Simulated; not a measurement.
# C: one candidate structure

Aim: relax C from this start, alpha-boron type (R-3m, No. 166), and see where it ends.

Method: DFT PBE, scalar-relativistic, plane waves, PAW.

3 further runs of the same task are left out: 3 set aside as unsound or not needed.

## (1) The system as given

The structure is trigonal, space group R-3m (No. 166). The conventional cell has a = 5.735 Å, b = 5.735 Å, c = 14.672 Å, α = 90.00°, β = 90.00°, γ = 120.00°. C (site symmetry m) has 6 C at 1.95 to 2.11 Å as nearest neighbours. Around C (site symmetry m) lie 7 C at 2.08 to 2.35 Å.

Coordinates:

```cif
data_structure
_symmetry_space_group_name_H-M 'P 1'
_symmetry_Int_Tables_number 1
_cell_length_a 5.9062
_cell_length_b 5.9062
_cell_length_c 5.9062
_cell_angle_alpha 58.096
_cell_angle_beta 58.096
_cell_angle_gamma 58.096
_cell_volume 139.32
loop_
_atom_site_label
_atom_site_type_symbol
_atom_site_fract_x
_atom_site_fract_y
_atom_site_fract_z
_atom_site_occupancy
C1 C 0.01019 0.65361 0.01019 1
C2 C 0.01019 0.01019 0.65361 1
C3 C 0.65361 0.01019 0.01019 1
C4 C 0.98981 0.34639 0.98981 1
C5 C 0.34639 0.98981 0.98981 1
C6 C 0.98981 0.98981 0.34639 1
C7 C 0.22118 0.63060 0.22118 1
C8 C 0.22118 0.22118 0.63060 1
C9 C 0.63060 0.22118 0.22118 1
C10 C 0.77882 0.36940 0.77882 1
C11 C 0.36940 0.77882 0.77882 1
C12 C 0.77882 0.77882 0.36940 1
```

## (2) Quick check of gap, pressure and forces

File input.yaml:

```yaml
crystal:
  lattice:
    - [2.8676954686, 1.6556647507, 4.8905740518]
    - [-2.8676954686, 1.6556647507, 4.8905740518]
    - [0.0, -3.3113295014, 4.8905740518]
  atoms:
    - { symbol: C, position: [0.01019, 0.65361, 0.01019] }
    - { symbol: C, position: [0.01019, 0.01019, 0.65361] }
    - { symbol: C, position: [0.65361, 0.01019, 0.01019] }
    - { symbol: C, position: [0.98981, 0.34639, 0.98981] }
    - { symbol: C, position: [0.34639, 0.98981, 0.98981] }
    - { symbol: C, position: [0.98981, 0.98981, 0.34639] }
    - { symbol: C, position: [0.22118, 0.6306, 0.22118] }
    - { symbol: C, position: [0.22118, 0.22118, 0.6306] }
    - { symbol: C, position: [0.6306, 0.22118, 0.22118] }
    - { symbol: C, position: [0.77882, 0.3694, 0.77882] }
    - { symbol: C, position: [0.3694, 0.77882, 0.77882] }
    - { symbol: C, position: [0.77882, 0.77882, 0.3694] }
basis:
  ecutwfc: 420
kpoints:
  mp_grid: { grid: [6, 6, 6] }
hamiltonian:
  xc: pbe
scf:
  occupations: { method: gaussian, width: 0.1 }
  lower_state_search: "off"
output:
  forces: true
  stress: true
  eigenvalues: true
```

Standard output, shortened:

```text
Warning: RAYON_NUM_THREADS=1 ignored (pool sized by the plan → 1); use --threads N
[...]
Pseudopotentials: kind: paw
Pseudopotential: C, paw, valence charge 4, recommended cutoff 420 eV (normal), C.paw
Functional definition: PBE
[...]
Crystal: 12 atoms, lattice volume = 139.321 Å³
Basis set: ecut = 420 eV, 2741 PW (Γ), exchange–correlation on 80×80×80 points (8 copies of the dense FFT grid, shifted against one another)
Bands: 36, of which v1, the nominal top of the filled ones, is band 24 counted from 1 (23 counted from 0)
Symmetry: 12 space group operations
Space group: R-3m (ITA 166), of the structure as read, at distance tolerance 5.2e-5 Å
k-points: 32 of 216
[...]
Entropy (-TS):   -0.036994 eV (-3.083 meV/atom)
Fermi energy:    4.804365 eV
[...]
--- Forces (eV/Å), atoms counted from 1 ---
  atom   1  C     -1.12585670     0.65001367    -0.22159580
  atom   2  C     -0.00000000    -1.30002733    -0.22159580
  atom   3  C      1.12585670     0.65001367    -0.22159580
  atom   4  C      1.12585670    -0.65001367     0.22159580
  atom   5  C     -1.12585670    -0.65001367     0.22159580
  atom   6  C      0.00000000     1.30002733     0.22159580
  atom   7  C     -1.16149400     0.67058887    -0.49205052
  atom   8  C     -0.00000000    -1.34117775    -0.49205052
[...]
--- Stress (GPa, compression-positive) ---
      -26.215677       0.000000      -0.000000
        0.000000     -26.215677      -0.000000
        0.000000      -0.000000     -25.538749
  P = ⅓ Tr σ = -25.9900 GPa (-259.900 kbar)
--- Band table (eV; the first three rows and the last of 32) ---
[...]
```

It took 7.2 s on 1 thread of an x86-64 CPU, shared host; peak memory 0.55 GiB.

From the probe: pressure -26.0 GPa, largest force 1.43 eV/Å, gap on this mesh none (metal). With stress or forces this large, a rough relaxation on a coarse mesh goes ahead of the careful one.

(Continued in part 2 of 4.)
